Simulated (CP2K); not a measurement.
# CH4AlGa (SMILES [CH2]1[AlH][GaH]1), step by step, part 2 of 2

CP2K 2026.2. The steps go on from the part before.

### 3 The harmonic vibrations at GFN2-xTB (run 2)

The input, molecule.xyz:

```xyz
7

C      8.807323    10.318336     8.864684
Al     9.325184    11.147785    10.515668
Ga    10.956012     9.317902     9.677660
H      8.052107     9.553500     9.152685
H      8.361025    10.854176     8.012621
H      9.237334    12.090790    11.800883
H     11.768684     8.017245     8.742097
```

The input, run.py:

```python
import numpy as np
from ase.io import read
from ase.calculators.cp2k import CP2K
from ase.vibrations import Vibrations
from ase.thermochemistry import IdealGasThermo

atoms = read("molecule.xyz")
atoms.set_cell([19.7, 20.1, 19.8])
atoms.center()
cp2k_input = """
&FORCE_EVAL
    METHOD Quickstep
    &DFT
        &QS
            METHOD XTB
            EPS_DEFAULT 1.0E-10
            &XTB
                GFN_TYPE TBLITE
                &TBLITE
                    METHOD GFN2
                &END TBLITE
                CHECK_ATOMIC_CHARGES F
            &END XTB
        &END QS
        &POISSON
            PERIODIC NONE
            POISSON_SOLVER ANALYTIC
        &END POISSON
        &SCF
            SCF_GUESS ATOMIC
            EPS_SCF 1.0E-08
            MAX_SCF 150
            ADDED_MOS 4
            &DIAGONALIZATION
                ALGORITHM STANDARD
            &END DIAGONALIZATION
            &MIXING
                METHOD DIRECT_P_MIXING
                ALPHA 0.4
            &END MIXING
        &END SCF
        &PRINT
            &MOMENTS
                PERIODIC F
                REFERENCE COM
                MAX_MOMENT 1
            &END MOMENTS
            &MULLIKEN OFF
            &END MULLIKEN
            &HIRSHFELD OFF
            &END HIRSHFELD
        &END PRINT
    &END DFT
    &SUBSYS
    &END SUBSYS
&END FORCE_EVAL
"""
cp2k = CP2K(command="cp2k.psmp -s", label="molecule", inp=cp2k_input, basis_set=None, basis_set_file=None, potential_file=None, pseudo_potential=None, xc=None, cutoff=None, max_scf=None, charge=None, uks=False,
            force_eval_method=None, print_level="LOW", poisson_solver=None, stress_tensor=False)
atoms.calc = cp2k
energy = atoms.get_potential_energy()
print(f"energy {energy:.6f} eV")
vib = Vibrations(atoms, delta=0.02)
vib.run()
vib.summary()
modes = vib.get_energies()[-15:]
thermo = IdealGasThermo(vib_energies=modes, potentialenergy=energy, atoms=atoms, geometry="nonlinear", symmetrynumber=1, spin=0, ignore_imag_modes=True)
thermo.get_gibbs_energy(temperature=298.15, pressure=101325.0)
```

The run is started by

```sh
OMP_NUM_THREADS=1 python run.py
```

Log:

```text
energy -172.582776 eV
---------------------
  #    meV     cm^-1
---------------------
  0    1.7i     13.5i
  1    1.1i      8.6i
  2    0.8i      6.6i
  3    0.0i      0.0i
  4    0.0       0.1
  5    0.0       0.2
  6   10.8      87.4
  7   18.1     145.8
  8   21.2     171.2
  9   28.2     227.7
 10   34.9     281.4
 11   57.5     463.9
 12   63.0     508.0
 13   78.4     632.3
 14   86.5     697.4
 15  100.3     809.3
 16  128.1    1033.4
 17  171.8    1385.9
 18  197.1    1589.9
 19  336.4    2713.4
 20  352.0    2838.8
---------------------
Zero-point energy: 0.842 eV
Enthalpy components at T = 298.15 K:
===============================
Enthalpy components at T = 298.15 K:
===============================
E_pot               -172.583 eV
E_ZPE                  0.842 eV
Cv_trans (0->T)        0.039 eV
Cv_rot (0->T)          0.039 eV
Cv_vib (0->T)          0.104 eV
-------------------------------
U                   -171.559 eV
===============================
(C_v -> C_p)           0.026 eV
-------------------------------
H                   -171.534 eV
===============================

Entropy components at T = 298.15 K and P = 101325.0 Pa:
=================================================
{"":15s}{"S":13s}     {"T*S:13s}
S_trans (1 bar)    0.0017390 eV/K        0.518 eV
S_rot              0.0011130 eV/K        0.332 eV
S_elec             0.0000000 eV/K        0.000 eV
S_vib              0.0006373 eV/K        0.190 eV
S (1 bar -> P)    -0.0000011 eV/K       -0.000 eV
-------------------------------------------------
S                  0.0034882 eV/K        1.040 eV
=================================================

Free energy components at T = 298.15 K and P = 101325.0 Pa:
=======================
    H       -171.534 eV
 -T*S         -1.040 eV
-----------------------
    G       -172.574 eV
=======================
```

molecule.out, shortened:

```text
CP2K| version string:                                       CP2K version 2026.2
[...]
 GLOBAL| Method name                                                        CP2K
[...]
 GLOBAL| Run type                                                   ENERGY_FORCE
[...]
 *** WARNING in qs_kind_types.F:2330 :: Information provided in the input ***
 *** file regarding BASIS for KIND <C> will be ignored!                   ***
 *** WARNING in qs_kind_types.F:2330 :: Information provided in the input ***
 *** file regarding BASIS for KIND <Al> will be ignored!                  ***
 *** WARNING in qs_kind_types.F:2330 :: Information provided in the input ***
 *** file regarding BASIS for KIND <Ga> will be ignored!                  ***
 *** WARNING in qs_kind_types.F:2330 :: Information provided in the input ***
 *** file regarding BASIS for KIND <H> will be ignored!                   ***
[...]
                             - Atoms:                                          7
[...]
                             - Spherical basis functions:                     26
[...]
 Number of electrons:                                                         14
[...]
  *** SCF run converged in    28 steps ***
[...]
 ENERGY| Total FORCE_EVAL ( QS ) energy [hartree]             -6.342300610353236
[...]
  *** SCF run converged in    16 steps ***
[...]
  Fermi energy:                                                -0.28790934872849
[...]
 TB_DIPOLE| Moment [Debye]         -0.57547490       1.38666988       1.41455650
 TB_DIPOLE| Derivative [a.u.]       0.00000000       0.00000000       0.00000000
 ENERGY| Total FORCE_EVAL ( QS ) energy [hartree]             -6.342060955641082
[...]
```

Run time: 4.5 s. Hardware: 1 thread of Arm Neoverse N1, shared host; peak memory 0.14 GiB.

### 4 Summary of results

The summary covers parts 1 to 2.

```
                                                                  quantity             value
                                  run 1, GFN2-xTB: total energy at the end       -6.34230 Eh
                run 1, GFN2-xTB: dipole moment (from atomic charges alone)            2.09 D
                               run 2, GFN2-xTB: lowest harmonic wavenumber           87 cm⁻¹
                              run 2, GFN2-xTB: highest harmonic wavenumber         2839 cm⁻¹
                                        run 2, GFN2-xTB: zero-point energy       81.2 kJ/mol
run 2, GFN2-xTB: ideal-gas entropy at 298.15 K (symmetry number 1 as used)  80.4 cal/(mol K)
```

The dipole (run 1, GFN2-xTB) comes from point charges on the atoms alone, without atomic dipoles, so it is partial. The optimisation (run 1, GFN2-xTB) took 14 steps and changed the energy by -0.076 eV. All 15 modes (run 2, GFN2-xTB) are real, so the shape is a minimum at this level.
